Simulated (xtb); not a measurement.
# C4H6O (Cyclobutanone): GFN1-xTB


Program for the calculation: xtb 6.7.1 later snapshot.

1 further run of the same task is left out (it didn't finish).

## (1) The structure to begin with

The species is C4H6O (11 atoms), meant as a singlet with charge 0. As SMILES, `O=C1CCC1`. The shape is that of a GFN2-xTB optimisation. The run starts from this shape.

Bond lengths: O1–C2 1.196 Å, C2–C3 1.514 Å, C3–C4 1.540 Å, C2–C5 1.514 Å, C4–C5 1.540 Å, C3–H6 1.089 Å, C3–H7 1.089 Å, C4–H8 1.087 Å, C4–H9 1.087 Å, C5–H10 1.089 Å, C5–H11 1.089 Å. Some angles: O1–C2–C3 133.9°, O1–C2–C5 133.9°, C3–C2–C5 92.3°, C2–C3–C4 88.8°, C3–C4–C5 90.2°, C2–C5–C4 88.8°, C2–C3–H6 113.8°, C2–C3–H7 113.7°, C4–C3–H6 115.8°, C4–C3–H7 115.7°.

## (2) A structure relaxation at GFN1-xTB

Input file start.xyz:

```xyz
11

O     -1.12633000     1.74268000    -1.09374000
C     -0.55220000     0.85408000    -0.53607000
C      0.06716000     0.70422000     0.83691000
C      0.47345000    -0.73278000     0.45998000
C     -0.16401000    -0.55472000    -0.93082000
H     -0.64734000     0.79538000     1.65306000
H      0.88826000     1.39409000     1.02390000
H      1.54721000    -0.90211000     0.44010000
H      0.00581000    -1.50232000     1.06906000
H      0.52206000    -0.59922000    -1.77486000
H     -1.01407000    -1.19930000    -1.14754000
```

Launch:

```console
xtb start.xyz --gfn 1 -o > run.log 2> xtb.err
```

The log of the run:

```text
* xtb version 6.7.1
[...]
          :  # basis functions                  32          :
[...]
          :  # electrons                        28          :
[...]
          :  Hamiltonian                  GFN1-xTB          :
[...]
          :  net charge                          0          :
          :  unpaired electrons                  0          :
[...]
   *** convergence criteria satisfied after 10 iterations ***
[...]
   *** GEOMETRY OPTIMIZATION CONVERGED AFTER 4 ITERATIONS ***
[...]
   *** convergence criteria satisfied after 3 iterations ***
[...]
         ::                     SUMMARY                     ::
         :::::::::::::::::::::::::::::::::::::::::::::::::::::
         :: total energy             -16.367671036714 Eh    ::
         :: gradient norm              0.000169650494 Eh/a0 ::
         :: HOMO-LUMO gap              4.297205711896 eV    ::
         ::.................................................::
         :: SCC energy               -16.558510102612 Eh    ::
         :: -> electrostatic           0.046346896509 Eh    ::
         :: repulsion energy           0.194077834128 Eh    ::
         :: dispersion energy         -0.003238768229 Eh    ::
         :: halogen bond corr.         0.000000000000 Eh    ::
         :: add. restraining           0.000000000000 Eh    ::
         :: total charge               0.000000000000 e     ::
         :::::::::::::::::::::::::::::::::::::::::::::::::::::
[...]
        14        2.0000           -0.4384577             -11.9310 (HOMO)
        15                         -0.2805383              -7.6338 (LUMO)
[...]
          | TOTAL ENERGY              -16.367671036714 Eh   |
          | GRADIENT NORM               0.000169650494 Eh/α |
          | HOMO-LUMO GAP               4.297205711896 eV   |
           -------------------------------------------------
[...]
```

Standard error:

```text
normal termination of xtb
```

It also wrote xtbopt.xyz:

```text
11
 energy: -16.367671036714 gnorm: 0.000169650494 xtb: 6.7.1
O           -1.12561104802638        1.74073735103906       -1.09246158762115
C           -0.55324598098183        0.85560760886565       -0.53697078502453
C            0.06738991468710        0.70925752829852        0.84146976518948
C            0.47231668779900       -0.73115182322110        0.45891990460086
C           -0.16534242627394       -0.55730091828215       -0.93687762924136
H           -0.65038177006065        0.79271142773879        1.65775481205450
H            0.89482404615451        1.39479898068631        1.02558882606040
H            1.54968772571414       -0.89768128828751        0.43653724775598
H           -0.00021674209944       -1.50132470956543        1.06927571634082
H            0.52798818492280       -0.60132498458507       -1.77703309764558
H           -1.01740859183531       -1.20432917268707       -1.14622317246942
```

It took 0.042 s on 1 thread of Arm Neoverse V2, shared host.

Steps, from the record of the run:

```
step  energy from the first frame kept (eV)
   0                                 0.0000
   1                                -0.0034
   2                                -0.0038
   3                                -0.0038
```

After the run. Bond lengths: O1–C2 1.191 Å, C2–C3 1.519 Å, C3–C4 1.544 Å, C2–C5 1.519 Å, C4–C5 1.544 Å, C3–H6 1.090 Å, C3–H7 1.090 Å, C4–H8 1.090 Å, C4–H9 1.090 Å, C5–H10 1.090 Å, C5–H11 1.090 Å. Some angles: O1–C2–C3 133.7°, O1–C2–C5 133.7°, C3–C2–C5 92.6°, C2–C3–C4 88.4°, C3–C4–C5 90.6°, C2–C5–C4 88.4°, C2–C3–H6 113.8°, C2–C3–H7 113.8°, C4–C3–H6 115.4°, C4–C3–H7 115.4°.

## (3) C4H5O: a structure relaxation at GFN1-xTB

Input file mol.xyz:

```xyz
10

O     -1.12633     1.74268    -1.09374
C     -0.55220     0.85408    -0.53607
C      0.06716     0.70422     0.83691
C      0.47345    -0.73278     0.45998
C     -0.16401    -0.55472    -0.93082
H     -0.64734     0.79538     1.65306
H      0.88826     1.39409     1.02390
H      1.54721    -0.90211     0.44010
H      0.00581    -1.50232     1.06906
H      0.52206    -0.59922    -1.77486
```

Launch:

```console
xtb mol.xyz -u 1 --opt --gfn 1 > xtb.out 2> xtb.err
```

The log of the run:

```text
* xtb version 6.7.1
[...]
          :  # basis functions                  30          :
[...]
          :  # electrons                        27          :
[...]
          :  Hamiltonian                  GFN1-xTB          :
[...]
          :  net charge                          0          :
          :  unpaired electrons                  1          :
[...]
   *** convergence criteria satisfied after 10 iterations ***
[...]
   *** GEOMETRY OPTIMIZATION CONVERGED AFTER 14 ITERATIONS ***
[...]
   *** convergence criteria satisfied after 3 iterations ***
[...]
         ::                     SUMMARY                     ::
         :::::::::::::::::::::::::::::::::::::::::::::::::::::
         :: total energy             -15.753501298234 Eh    ::
         :: gradient norm              0.000896183898 Eh/a0 ::
         :: HOMO-LUMO gap              4.631359458465 eV    ::
         ::.................................................::
         :: SCC energy               -15.936568621989 Eh    ::
         :: -> electrostatic           0.049593555600 Eh    ::
         :: repulsion energy           0.185969586116 Eh    ::
         :: dispersion energy         -0.002902262361 Eh    ::
         :: halogen bond corr.         0.000000000000 Eh    ::
         :: add. restraining           0.000000000000 Eh    ::
         :: total charge               0.000000000000 e     ::
         :::::::::::::::::::::::::::::::::::::::::::::::::::::
[...]
        14        1.0000           -0.4069648             -11.0741 (HOMO)
        15                         -0.2367655              -6.4427 (LUMO)
[...]
          | TOTAL ENERGY              -15.753501298234 Eh   |
          | GRADIENT NORM               0.000896183898 Eh/α |
          | HOMO-LUMO GAP               4.631359458465 eV   |
           -------------------------------------------------
[...]
```

Standard error:

```text
normal termination of xtb
```

It also wrote xtbopt.xyz:

```text
10
 energy: -15.753501298234 gnorm: 0.000896183898 xtb: 6.7.1
O           -1.11851693813841        1.76326784536655       -1.09670599155823
C           -0.50145456246791        0.88343017123444       -0.54931536161509
C            0.05156622744829        0.72175081479425        0.87653207920647
C            0.52409433840496       -0.68869637679488        0.45221712051237
C            0.02369343866378       -0.40333644436035       -0.92260375371994
H           -0.70318037977759        0.75144047283501        1.66184713266376
H            0.85737728816721        1.41559202593544        1.11094828054012
H            1.60092120029490       -0.87212700514097        0.52014693809924
H            0.01053193096975       -1.50772840440034        0.96422749287526
H            0.26903745643508       -0.86429309946915       -1.86977393700394
```

Run time: 0.078 s. Hardware: 1 thread of Arm Neoverse V2, shared host.

Step by step:

```
step  energy from the first frame kept (eV)
   0                                 0.0000
   1                                -0.1686
   2                                -0.2468
   3                                -0.2740
   4                                -0.2873
   5                                -0.2948
   6                                -0.2981
   7                                -0.3004
   8                                -0.3016
   9                                -0.3027
  10                                -0.3041
  11                                -0.3048
  12                                -0.3051
  13                                -0.3052
```

After the run. Bond lengths: O1–C2 1.206 Å, C2–C3 1.538 Å, C3–C4 1.547 Å, C2–C5 1.439 Å, C4–C5 1.491 Å, C3–H6 1.090 Å, C3–H7 1.089 Å, C4–H8 1.094 Å, C4–H9 1.094 Å, C5–H10 1.082 Å. Some angles: O1–C2–C3 133.0°, O1–C2–C5 136.2°, C3–C2–C5 90.9°, C2–C3–C4 87.2°, C3–C4–C5 88.6°, C2–C5–C4 93.1°, C2–C3–H6 114.6°, C2–C3–H7 113.5°, C4–C3–H6 115.7°, C4–C3–H7 114.5°.

## (4) The H atom: a single-point energy at GFN1-xTB

Input file .CHRG:

```
0
```

Input file .UHF:

```
1
```

Input file struc.xyz:

```xyz
1

H     -1.01407    -1.19930    -1.14754
```

Launch:

```console
xtb struc.xyz --gfn 1 --scc > out.txt
```

The log of the run:

```text
* xtb version 6.7.1
[...]
          :  # basis functions                   2          :
[...]
          :  # electrons                         1          :
[...]
          :  Hamiltonian                  GFN1-xTB          :
[...]
          :  net charge                          0          :
          :  unpaired electrons                  1          :
[...]
   *** convergence criteria satisfied after 3 iterations ***
[...]
         ::                     SUMMARY                     ::
         :::::::::::::::::::::::::::::::::::::::::::::::::::::
         :: total energy              -0.401429474462 Eh    ::
         :: gradient norm              0.000000000000 Eh/a0 ::
         :: HOMO-LUMO gap              8.751550000000 eV    ::
         ::.................................................::
         :: SCC energy                -0.401429474462 Eh    ::
         :: -> electrostatic           0.000000000000 Eh    ::
         :: repulsion energy           0.000000000000 Eh    ::
         :: dispersion energy          0.000000000000 Eh    ::
         :: halogen bond corr.         0.000000000000 Eh    ::
         :: add. restraining           0.000000000000 Eh    ::
         :: total charge              -0.000000000000 e     ::
         :::::::::::::::::::::::::::::::::::::::::::::::::::::
[...]
         1        1.0000           -0.4014295             -10.9235 (HOMO)
         2                         -0.0798159              -2.1719 (LUMO)
[...]
          | TOTAL ENERGY               -0.401429474462 Eh   |
          | GRADIENT NORM               0.000000000000 Eh/α |
          | HOMO-LUMO GAP               8.751550000000 eV   |
           -------------------------------------------------
[...]
```

Standard error:

```text
normal termination of xtb
```

Wall time 0.013 s (1 thread of Arm Neoverse V2, shared host).

## (5) Results

Level: GFN1-xTB.

| quantity | value |
| --- | --- |
| run 1, GFN1-xTB: total energy at the end | -16.36767 Eh |
| run 1, GFN1-xTB: dipole moment | 3.83 D |
| run 1, GFN1-xTB: HOMO energy | -11.93 eV |
| run 1, GFN1-xTB: LUMO energy | -7.63 eV |
| run 1, GFN1-xTB: HOMO–LUMO gap | 4.30 eV |
| run 1, GFN1-xTB: dispersion energy | -8.50 kJ/mol |
| C4H5O: total energy at the end | -15.75350 Eh |
| C4H5O: dipole moment | 4.81 D |
| C4H5O: HOMO energy (partly filled) | -11.07 eV |
| C4H5O: LUMO energy | -6.44 eV |
| C4H5O: dispersion energy | -7.62 kJ/mol |
| H atom: total energy | -0.40143 Eh |
| H atom: dipole moment | 0.00 D |
| H atom: HOMO energy (partly filled) | -10.92 eV |
| dissociation energy into C4H5O and H (relaxed fragments, no zero-point term) | 5.789 eV |

In words: The method runs without spin polarisation, so open shells lack the exchange term that lowers high spin: such energies come out too high. The dissociation energy into C4H5O and H (relaxed fragments, no zero-point term) is 5.79 eV (133 kcal/mol). The optimisation (run 1, GFN1-xTB) took 4 steps and changed the energy by -0.004 eV. Mulliken charges (run 1, GFN1-xTB) run from -0.47 on O1 to +0.41 on C2. The optimisation (C4H5O) took 14 steps and changed the energy by -0.305 eV.
